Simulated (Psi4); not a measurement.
# HfHCl3O (SMILES Cl[Hf](Cl)(Cl)O): CCSD(T)/def2-SVP (core potential), part 2 of 2

Psi4 1.11. The steps go on from the part before.

## 3. The distorted shape

job.json

```json
{
 "schema_name": "qcschema_input",
 "schema_version": 1,
 "molecule": {
  "schema_name": "qcschema_molecule",
  "schema_version": 2,
  "symbols": ["Cl", "Hf", "Cl", "Cl", "O", "H"],
  "geometry": [1.91187371, -0.12023571, -5.02278244, -0.04318024, -0.6623679, -0.36719268, -4.27527859, -1.8884978, -0.66089392, 2.24119629, -3.71348191, 1.86277863, 0.15885038, 2.44150726, 1.3551415, 0.26157589, 4.01381608, 2.22560605],
  "molecular_charge": 0,
  "molecular_multiplicity": 1,
  "fix_symmetry": "c1",
  "fix_com": true,
  "fix_orientation": true
 },
 "driver": "energy",
 "model": {
  "method": "ccsd(t)",
  "basis": "def2-SVP"
 },
 "keywords": {
  "puream": true,
  "e_convergence": 1e-09,
  "d_convergence": 1e-08,
  "scf_type": "pk",
  "num_frozen_docc": 16
 }
}
```

The run is started by

```sh
$ psi4 --qcschema job.json -n 1 --memory 2200MB
```

stdout:

```text
Psi4 1.11 release

   => Loading Basis Set <=

    Name: DEF2-SVP
    Role: ORBITAL
    Keyword: BASIS

    !!!  WARNING: ECP capability is in beta. Please check occupations closely.  !!!

         ---------------------------------------------------------
                                   SCF
                              RHF Reference
                        1 Threads,   2098 MiB Core
         ---------------------------------------------------------

  ==> Geometry <==

    Molecular point group: c1
    Full point group: C1

    Geometry (in Bohr), charge = 0, multiplicity = 1:

       Center              X                  Y                   Z               Mass
    ------------   -----------------  -----------------  -----------------  -----------------
         CL           1.911873710000    -0.120235710000    -5.022782440000    34.968852682000
         HF          -0.043180240000    -0.662367900000    -0.367192680000   179.946557000000
         CL          -4.275278590000    -1.888497800000    -0.660893920000    34.968852682000
         CL           2.241196290000    -3.713481910000     1.862778630000    34.968852682000
         O            0.158850380000     2.441507260000     1.355141500000    15.994914619570
         H            0.261575890000     4.013816080000     2.225606050000     1.007825032230

  Running in c1 symmetry.

  Rotational constants: A =      0.03564  B =      0.03157  C =      0.02948 [cm^-1]
  Rotational constants: A =   1068.58395  B =    946.47870  C =    883.81092 [MHz]
  Nuclear repulsion =  347.778877733413310

  Charge       = 0
  Multiplicity = 1
  Electrons    = 72
  Nalpha       = 36
  Nbeta        = 36

  ==> Algorithm <==

  SCF Algorithm Type is PK.
  DIIS enabled.
  MOM disabled.
  Fractional occupation disabled.
  Guess Type is SAD.
  Energy threshold   = 1.00e-09
  Density threshold  = 1.00e-08
  Integral threshold = 1.00e-12

  ==> Primary Basis <==

  Basis Set: DEF2-SVP
    Blend: DEF2-SVP
    Number of shells: 45
    Number of basis functions: 105
    Number of Cartesian functions: 114
    Spherical Harmonics?: true
    Max angular momentum: 3

  Core potential: DEF2-SVP
    Number of shells: 4
    Number of ECP primitives: 10
    Number of ECP core electrons: 60
    Max angular momentum: 3

  ==> Integral Setup <==

  Using in-core PK algorithm.
   Calculation information:
      Number of atoms:                   6
      Number of AO shells:              45
      Number of primitives:             90
      Number of atomic orbitals:       114
      Number of basis functions:       105

      Integral cutoff                 1.00e-12
      Number of threads:                 1

  Performing in-core PK
  Using 30974790 doubles for integral storage.
  We computed 380522 shell quartets total.
  Whereas there are 536130 unique shell quartets.

  ==> DiskJK: Disk-Based J/K Matrices <==

    J tasked:                  Yes
    K tasked:                  Yes
    wK tasked:                  No
    Memory [MiB]:             1573
    Schwarz Cutoff:          1E-12

  Minimum eigenvalue in the overlap matrix is 1.0723976782E-02.
  Reciprocal condition number of the overlap matrix is 2.6635700262E-03.
    Using symmetric orthogonalization.

  ==> Pre-Iterations <==

  SCF Guess: Superposition of Atomic Densities via on-the-fly atomic UHF (no occupation information).

   -------------------------
    Irrep   Nso     Nmo
   -------------------------
     A        105     105
   -------------------------
    Total     105     105
   -------------------------

  ==> Iterations <==

                        Total Energy        Delta E     RMS |[F,P]|

   @RHF iter SAD: -1500.08696650416186   -1.50009e+03   0.00000e+00
   @RHF iter   1: -1501.05378289507962   -9.66816e-01   5.69360e-03 DIIS/ADIIS
   @RHF iter   2: -1501.14481820844253   -9.10353e-02   4.46199e-03 DIIS/ADIIS
   @RHF iter   3: -1501.23693162877407   -9.21134e-02   3.75068e-04 DIIS/ADIIS
   @RHF iter   4: -1501.23805676258553   -1.12513e-03   1.12961e-04 DIIS/ADIIS
   @RHF iter   5: -1501.23817401025917   -1.17248e-04   3.49394e-05 DIIS
   @RHF iter   6: -1501.23818826909178   -1.42588e-05   1.20403e-05 DIIS
   @RHF iter   7: -1501.23819064998474   -2.38089e-06   3.33542e-06 DIIS
   @RHF iter   8: -1501.23819088623463   -2.36250e-07   8.98593e-07 DIIS
   @RHF iter   9: -1501.23819090093684   -1.47022e-08   2.35537e-07 DIIS
   @RHF iter  10: -1501.23819090192114   -9.84301e-10   6.63588e-08 DIIS
   @RHF iter  11: -1501.23819090201687   -9.57243e-11   1.99368e-08 DIIS
   @RHF iter  12: -1501.23819090202755   -1.06866e-11   5.07653e-09 DIIS
  Energy and wave function converged.

  ==> Post-Iterations <==

    Orbital Energies [Eh]
    ---------------------

    Doubly Occupied:

       1A   -104.808432     2A   -104.808416     3A   -104.759868
       4A    -20.607437     5A    -10.572571     6A    -10.572568
       7A    -10.518996     8A     -8.046474     9A     -8.046468
      10A     -8.044858    11A     -8.044851    12A     -8.044787
      13A     -8.044782    14A     -7.993026    15A     -7.991740
      16A     -7.991714    17A     -3.026324    18A     -1.717990
      19A     -1.700622    20A     -1.692982    21A     -1.326313
      22A     -1.095271    23A     -1.086676    24A     -1.025644
      25A     -0.754296    26A     -0.582849    27A     -0.578698
      28A     -0.548201    29A     -0.529350    30A     -0.508074
      31A     -0.494761    32A     -0.493592    33A     -0.480720
      34A     -0.467728    35A     -0.432271    36A     -0.431230

    Virtual:

      37A      0.054522    38A      0.056326    39A      0.068590
      40A      0.080223    41A      0.092387    42A      0.095864
      43A      0.114744    44A      0.121810    45A      0.125870
      46A      0.226350    47A      0.246766    48A      0.277831
      49A      0.280404    50A      0.307685    51A      0.309728
      52A      0.312808    53A      0.615140    54A      0.661863
      55A      0.686176    56A      0.735507    57A      0.773363
      58A      0.780555    59A      0.788566    60A      0.824420
      61A      0.851368    62A      0.860548    63A      0.876336
      64A      0.879628    65A      0.920602    66A      1.016740
      67A      1.031432    68A      1.031519    69A      1.044628
      70A      1.059556    71A      1.064886    72A      1.078324
      73A      1.083097    74A      1.084935    75A      1.128307
      76A      1.131265    77A      1.137100    78A      1.157749
      79A      1.198387    80A      1.231397    81A      1.232328
      82A      1.249256    83A      1.278381    84A      1.304544
      85A      1.323558    86A      1.328327    87A      1.344778
      88A      1.384023    89A      1.396552    90A      1.397806
      91A      1.440051    92A      1.573597    93A      1.623973
      94A      1.751627    95A      1.824997    96A      1.831800
      97A      2.023346    98A      2.622499    99A      2.940761
     100A      2.941932   101A      3.330455   102A      3.333601
     103A      4.108464   104A     71.937025   105A    706.908554

    Final Occupation by Irrep:
              A
    DOCC [    36 ]
    NA   [    36 ]
    NB   [    36 ]

  @RHF Final Energy: -1501.23819090202755

   => Energetics <=

    Nuclear Repulsion Energy =            347.7788777334133101
    One-Electron Energy =               -2782.2929780319518613
    Two-Electron Energy =                 933.2759093965107695
    Total Energy =                      -1501.2381909020275543

Computation Completed

Properties will be evaluated at   0.000000,   0.000000,   0.000000 [a0]

Properties computed using the SCF density matrix

 Multipole Moments:

 ------------------------------------------------------------------------------------
     Multipole            Electronic (a.u.)      Nuclear  (a.u.)        Total (a.u.)
 ------------------------------------------------------------------------------------

 L = 1.  Multiply by 2.5417464519 to convert [e a0] to [Debye]
 Dipole X            :          0.8120768           -1.0633300           -0.2512531
 Dipole Y            :         82.6243368          -81.6802028            0.9441340
 Dipole Z            :         57.6256498          -56.2948355            1.3308143
 Magnitude           :                                                    1.6509342

 ------------------------------------------------------------------------------------

	total time  =          3 seconds =       0.05 minutes
 MINTS: Wrapper to libmints.

   Calculation information:
      Number of threads:                 1
      Number of atoms:                   6
      Number of AO shells:              45
      Number of SO shells:              45
      Number of primitives:             90
      Number of atomic orbitals:       114
      Number of basis functions:       105

      Number of irreps:                  1
      Integral cutoff                 1.00e-12
      Number of functions per irrep: [ 105 ]

 OEINTS: Overlap, kinetic, potential, dipole, and quadrupole integrals
         stored in file 35.

      Computing two-electron integrals...done
      Computed 11402163 non-zero two-electron integrals.
        Stored in file 33.

	Wfn Parameters:
	--------------------
	Wavefunction         = CCSD_T
	Number of irreps     = 1
	Number of MOs        = 105
	Number of active MOs = 89
	AO-Basis             = NONE
	Semicanonical        = false
	Reference            = RHF
	Print Level          = 1

	IRREP	# MOs	# FZDC	# DOCC	# SOCC	# VIRT	# FZVR
	-----	-----	------	------	------	------	------
	 A	   105	    16	    20	    0	    69	    0
	Transforming integrals...
	IWL integrals will be deleted.
	(OO|OO)...
	Presorting SO-basis two-electron integrals.
	Sorting File: SO Ints (nn|nn) nbuckets = 1
	Constructing frozen core operators
	Starting first half-transformation.
	Sorting half-transformed integrals.
	First half integral transformation complete.
	Starting second half-transformation.
	Two-electron integral transformation complete.
	(OO|OV)...
	Starting second half-transformation.
	Two-electron integral transformation complete.
	(OO|VV)...
	Starting second half-transformation.
	Two-electron integral transformation complete.
	(OV|OO)...
	Starting first half-transformation.
	Sorting half-transformed integrals.
	First half integral transformation complete.
	Starting second half-transformation.
	Two-electron integral transformation complete.
	(OV|OV)...
	Starting second half-transformation.
	Two-electron integral transformation complete.
	(OV|VV)...
	Starting second half-transformation.
	Two-electron integral transformation complete.
	(VV|OO)...
	Starting first half-transformation.
	Sorting half-transformed integrals.
	First half integral transformation complete.
	Starting second half-transformation.
	Two-electron integral transformation complete.
	(VV|OV)...
	Starting second half-transformation.
	Two-electron integral transformation complete.
	(VV|VV)...
	Starting second half-transformation.
	Two-electron integral transformation complete.
	Frozen core energy     =  -1619.51921336120267

	Size of irrep 0 of <ab|cd> integrals:     22.667 (MW) /    181.337 (MB)
	Total:                                    22.667 (MW) /    181.337 (MB)

	Size of irrep 0 of <ia|bc> integrals:      6.570 (MW) /     52.561 (MB)
	Total:                                     6.570 (MW) /     52.561 (MB)

	Size of irrep 0 of tijab amplitudes:       1.904 (MW) /     15.235 (MB)
	Total:                                     1.904 (MW) /     15.235 (MB)

	Nuclear Rep. energy          =    347.77887773341331
	SCF energy                   =  -1501.23819090202755
	One-electron energy          =   -421.04852785908651
	Two-electron energy          =    191.55067258485079
	Reference energy             =  -1501.23819090202505

	total time  =         10 seconds =       0.17 minutes
            **************************
            *                        *
            *        CCENERGY        *
            *                        *
            **************************

    Nuclear Rep. energy (wfn)     =  347.778877733413310
    SCF energy          (wfn)     = -1501.238190902027554
    Reference energy    (file100) = -1501.238190902025053

    Input parameters:
    -----------------
    Wave function   =     CCSD_T
    Reference wfn   =     RHF
    Brueckner       =     No
    Memory (Mbytes) =     2200.0
    Maxiter         =     50
    R_Convergence   =     1.0e-07
    E_Convergence   =     1.0e-09
    Restart         =     Yes
    DIIS            =     Yes
    AO Basis        =     NONE
    ABCD            =     NEW
    Cache Level     =     2
    Cache Type      =     LOW
    Print Level     =     1
    Num. of threads =     1
    # Amps to Print =     10
    Print MP2 Amps? =     No
    Analyze T2 Amps =     No
    Print Pair Ener =     No
    Local CC        =     No
    SCS-MP2         =     False
    SCSN-MP2        =     False
    SCS-CCSD        =     False

MP2 correlation energy -0.7938916700942557
                Solving CC Amplitude Equations
                ------------------------------
  Iter             Energy              RMS        T1Diag      D1Diag    New D1Diag    D2Diag
  ----     ---------------------    ---------   ----------  ----------  ----------   --------
     0        -0.793891670094256    0.000e+00    0.000000    0.000000    0.000000    0.119327
     1        -0.802866130922384    1.070e-01    0.013988    0.042752    0.042752    0.121546
     2        -0.820267236867182    4.341e-02    0.012340    0.035871    0.035871    0.127020
     3        -0.826288043580184    1.856e-02    0.015102    0.044932    0.044932    0.129490
     4        -0.826107588966731    4.040e-03    0.015754    0.046917    0.046917    0.129896
     5        -0.825997230271894    1.590e-03    0.015929    0.047713    0.047713    0.129929
     6        -0.826013979532352    5.320e-04    0.016000    0.048014    0.048014    0.129933
     7        -0.826006976185653    2.045e-04    0.016011    0.048097    0.048097    0.129921
     8        -0.826004690646289    6.560e-05    0.016011    0.048110    0.048110    0.129917
     9        -0.826007253535715    2.305e-05    0.016011    0.048114    0.048114    0.129917
    10        -0.826006300886503    9.128e-06    0.016011    0.048113    0.048113    0.129916
    11        -0.826006180489555    3.746e-06    0.016011    0.048111    0.048111    0.129916
    12        -0.826006135546524    1.578e-06    0.016011    0.048111    0.048111    0.129915
    13        -0.826006147022221    5.497e-07    0.016011    0.048111    0.048111    0.129915
    14        -0.826006151441358    2.204e-07    0.016011    0.048111    0.048111    0.129915
    15        -0.826006158446065    8.451e-08    0.016011    0.048111    0.048111    0.129915
    16        -0.826006158564263    3.261e-08    0.016011    0.048111    0.048111    0.129915
    17        -0.826006157888686    1.343e-08    0.016011    0.048111    0.048111    0.129915

    Iterations converged.

    Largest TIA Amplitudes:
              9   5         0.0395869657
             10   4         0.0338279009
             15   1        -0.0251662213
             13   0         0.0234272679
             19   1        -0.0220669219
             13   2        -0.0209894939
             12   1        -0.0204954173
             17   0         0.0190667160
             10   3        -0.0184477915
             10   2        -0.0173948052

    Largest TIjAb Amplitudes:
      9   9   5   5        -0.0309124281
      8   8  25  25        -0.0281368363
     19  19  37  37        -0.0270451003
     18  18  37  37        -0.0268827975
     19  19  36  36        -0.0259243664
     18  18  36  36        -0.0258162063
     10  10   4   4        -0.0243724191
      9  10   5   4        -0.0194934320
     10   9   4   5        -0.0194934320
     19  19  34  34        -0.0194324407

    SCF energy       (wfn)                    = -1501.238190902027554
    Reference energy (file100)                = -1501.238190902025053

    Opposite-spin MP2 correlation energy      =   -0.567089335062217
    Same-spin MP2 correlation energy          =   -0.226802335032038
    Singles MP2 correlation energy            =   -0.000000000000000
    MP2 correlation energy                    =   -0.793891670094256
      * MP2 total energy                      = -1502.032082572119407

    Opposite-spin CCSD correlation energy     =   -0.616281273625087
    Same-spin CCSD correlation energy         =   -0.209724884263600
    Singles CCSD correlation energy           =    0.000000000000000
    CCSD correlation energy                   =   -0.826006157888686
      * CCSD total energy                     = -1502.064197059913795

            **************************
            *                        *
            *        CCTRIPLES       *
            *                        *
            **************************

    Wave function   =    CCSD_T
    Reference wfn   =      RHF

    Nuclear Rep. energy (wfn)                =  347.778877733413310
    SCF energy          (wfn)                = -1501.238190902027554
    Reference energy    (file100)            = -1501.238190902025053
    CCSD energy         (file100)            =   -0.826006157888686
    Total CCSD energy   (file100)            = -1502.064197059913795

    Number of ijk index combinations:             1540
    Approx. words needed per explicit thread:         1314036
    Number of threads for explicit ijk threading:    1

    MKL num_threads set to 1 for explicit threading.

    (T) energy                                =   -0.023701221448518
      * CCSD(T) total energy                  = -1502.087898281362186

    Psi4 run time: 0:02:07.81
```

The result, in JSON:

```text
{
 "driver": "energy",
 "model": {
  "method": "ccsd(t)",
  "basis": "def2-SVP"
 },
 "success": true,
 "return_result": -1502.0878982813622,
 "properties": {
  "calcinfo_nbasis": 105,
  "calcinfo_nmo": 105,
  "calcinfo_nalpha": 36,
  "calcinfo_nbeta": 36,
  "calcinfo_natom": 6,
  "nuclear_repulsion_energy": 347.7788777334133,
  "return_energy": -1502.0878982813622,
  "scf_one_electron_energy": -2782.292978031952,
  "scf_two_electron_energy": 933.2759093965108,
  "scf_dipole_moment": [-0.25125313613600775, 0.9441339777064428, 1.3308143193451656],
  "scf_total_energy": -1501.2381909020276,
  "scf_iterations": 12,
  "mp2_same_spin_correlation_energy": -0.22680233503203828,
  "mp2_opposite_spin_correlation_energy": -0.5670893350622174,
  "mp2_singles_energy": -7.562217360973195e-27,
  "mp2_doubles_energy": -0.7938916700942557,
  "mp2_correlation_energy": -0.7938916700942557,
  "mp2_total_energy": -1502.0320825721194,
  "ccsd_same_spin_correlation_energy": -0.2097248842635998,
  "ccsd_opposite_spin_correlation_energy": -0.6162812736250869,
  "ccsd_singles_energy": 0.0,
  "ccsd_doubles_energy": -0.8260061578886867,
  "ccsd_correlation_energy": -0.8260061578886863,
  "ccsd_total_energy": -1502.0641970599138,
  "ccsd_iterations": 17,
  "ccsd_prt_pr_correlation_energy": -0.8497073793372044,
  "ccsd_prt_pr_total_energy": -1502.0878982813622
 }
}
```

It took 2.2 min on 1 thread of AMD EPYC 7R43 (Zen 3), shared host; peak memory 0.86 GiB.

## 4. Outcome

This closing draws on all 2 parts.

Level: CCSD(T)/def2-SVP (core potential), 16 core orbitals frozen.

```
                                                           quantity           value
                                          first shape: total energy  -1502.11038 Eh
                   first shape: HOMO energy (Hartree–Fock orbitals)       -12.57 eV
                   first shape: LUMO energy (Hartree–Fock orbitals)         1.97 eV
                 first shape: HOMO–LUMO gap (Hartree–Fock orbitals)        14.54 eV
          first shape: correlation energy (16 core orbitals frozen)      -853.7 mEh
                                        first shape: (T) correction      -23.34 mEh
                                         first shape: T1 diagnostic           0.015
                                      distorted shape: total energy  -1502.08790 Eh
               distorted shape: HOMO energy (Hartree–Fock orbitals)       -11.73 eV
               distorted shape: LUMO energy (Hartree–Fock orbitals)         1.48 eV
             distorted shape: HOMO–LUMO gap (Hartree–Fock orbitals)        13.22 eV
      distorted shape: correlation energy (16 core orbitals frozen)      -849.7 mEh
                                    distorted shape: (T) correction      -23.70 mEh
                                     distorted shape: T1 diagnostic           0.016
energy change with the Cl1–Hf2 bond stretched from 2.337 to 2.687 Å        0.612 eV
```

**Reading.** With the Cl1–Hf2 bond stretched from 2.337 to 2.687 Å the energy rises by 0.61 eV (59.0 kJ/mol). The first shape isn't relaxed at this level, so the change isn't measured from a minimum. The triples (first shape) make up 2.7 % of the correlation energy. The triples (distorted shape) make up 2.8 % of the correlation energy.
